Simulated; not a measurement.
# C3H3BN2, SMILES CB(C#N)C#N: harmonic frequencies at the relaxed geometry

Program: an electronic-structure code, Python API.

Run as a notebook:

```python
import dft
import numpy as np

geometry_ang = [
    ("C", (-0.4169, -0.6368, 0.9884)),
    ("B", (0.1237, 0.159, -0.2917)),
    ("C", (0.8909, -0.6088, -1.3664)),
    ("N", (1.5978, -1.1818, -2.1561)),
    ("C", (-0.0936, 1.664, -0.4758)),
    ("N", (-0.264, 2.8248, -0.5853)),
    ("H", (-1.5423, -0.477, 0.9958)),
    ("H", (-0.1723, -1.6545, 0.93)),
    ("H", (-0.0348, -0.1352, 1.944)),
]
mol = dft.Crystal.molecule()
for symbol, xyz in geometry_ang:
    mol = mol.atom(symbol, xyz)
```

```python
job = (
    mol.calculation()
    .basis(gaussian="def2-SVP")
    .functional("b3lyp")
)
symbols = [site.symbol for site in mol.cartesian_sites]
start = np.array([site.position_ang for site in mol.cartesian_sites], dtype=float)
r = job.relax(force_tolerance=0.003).run().report
end = np.array(r["positions_ang"])
```

    

```python
print("final positions (A) and the move of each atom")
for symbol, xyz, old in zip(symbols, end, start):
    print(f"{symbol:2s} {xyz[0]:10.5f} {xyz[1]:10.5f} {xyz[2]:10.5f}   {np.linalg.norm(xyz - old):7.4f}")
```

    final positions (A) and the move of each atom
    C    -0.39711   -0.58588    0.99345    0.0549
    B     0.16357    0.15916   -0.25245    0.0559
    C     0.83534   -0.60410   -1.41353    0.0730
    N     1.34032   -1.20324   -2.27209    0.2832
    C     0.02043    1.68782   -0.40943    0.1341
    N    -0.09739    2.84060   -0.50060    0.1876
    H    -1.44691   -0.84566    0.73779    0.4600
    H     0.11465   -1.53617    1.20413    0.4141
    H    -0.44441    0.04117    1.89564    0.4486

```python
# same settings at the minimum
minimum = dft.Crystal.molecule()
for symbol, xyz in zip(symbols, end):
    minimum = minimum.atom(symbol, xyz.tolist())
vibrating = minimum.calculation()
vibrating = vibrating.basis(gaussian="def2-SVP").functional("b3lyp")
vibrating = vibrating.phonons(temperatures=(200, 600, 100))
vib = vibrating.run().report["vibrations"]
sums = vib["harmonic_sums"]
modes = [m["omega_inv_cm"] for m in sums["modes_at_gamma"] if m["rigid_motion"] == "no"]
for number, w in enumerate(modes, start=1):
    print(f"mode {number:2d} {w:9.1f} 1/cm {w / 8065.544 * 1000:8.2f} meV")
print("imaginary modes:", sum(w < 0 for w in modes), " zero-point energy:", round(sums["zero_point_energy_ev"], 4), "eV")
print("T (K)   F_vib (eV)   S_vib (meV/K)   C_vib (meV/K)")
for row in zip(sums["temperatures_k"], sums["vibrational_free_energy_ev"], vib["entropy_ev_per_k"], vib["heat_capacity_ev_per_k"]):
    print(f"{row[0]:6.1f} {row[1]:11.4f} {1000 * row[2]:13.4f} {1000 * row[3]:15.4f}")
```

    mode  1      77.4 1/cm     9.60 meV
    mode  2     123.6 1/cm    15.33 meV
    mode  3     183.2 1/cm    22.72 meV
    mode  4     204.5 1/cm    25.36 meV
    mode  5     302.1 1/cm    37.46 meV
    mode  6     437.4 1/cm    54.23 meV
    mode  7     498.0 1/cm    61.74 meV
    mode  8     529.5 1/cm    65.65 meV
    mode  9     613.9 1/cm    76.12 meV
    mode 10     822.5 1/cm   101.98 meV
    mode 11     836.7 1/cm   103.74 meV
    mode 12    1145.8 1/cm   142.07 meV
    mode 13    1149.2 1/cm   142.48 meV
    mode 14    1314.3 1/cm   162.96 meV
    mode 15    1400.1 1/cm   173.58 meV
    mode 16    1438.4 1/cm   178.33 meV
    mode 17    2331.0 1/cm   289.01 meV
    mode 18    2335.1 1/cm   289.52 meV
    mode 19    2992.2 1/cm   370.99 meV
    mode 20    3093.0 1/cm   383.48 meV
    mode 21    3153.4 1/cm   390.97 meV
    imaginary modes: 0  zero-point energy: 1.5487 eV
    T (K)   F_vib (eV)   S_vib (meV/K)   C_vib (meV/K)
     200.0      1.5110        0.4458          0.5131
     300.0      1.4540        0.6909          0.7025
     400.0      1.3735        0.9149          0.8566
     500.0      1.2716        1.1200          0.9824
     600.0      1.1501        1.3086          1.0865

Caveats:
- The frequencies are harmonic and unscaled, in a modest basis. The result belongs to the one conformer reached from this start, and soft torsions count as harmonic oscillators.
- b3lyp holds the VWN-RPA fit, as in Gaussian; the form of ORCA and Turbomole is b3lyp5.
- Hardware and time: 2.2 min on 1 thread of Intel(R) Xeon(R) 6975P-C (Granite Rapids) (shared host), peak memory 0.29 GiB.

(Lines on the test bed's own set-up are left out of the output.)
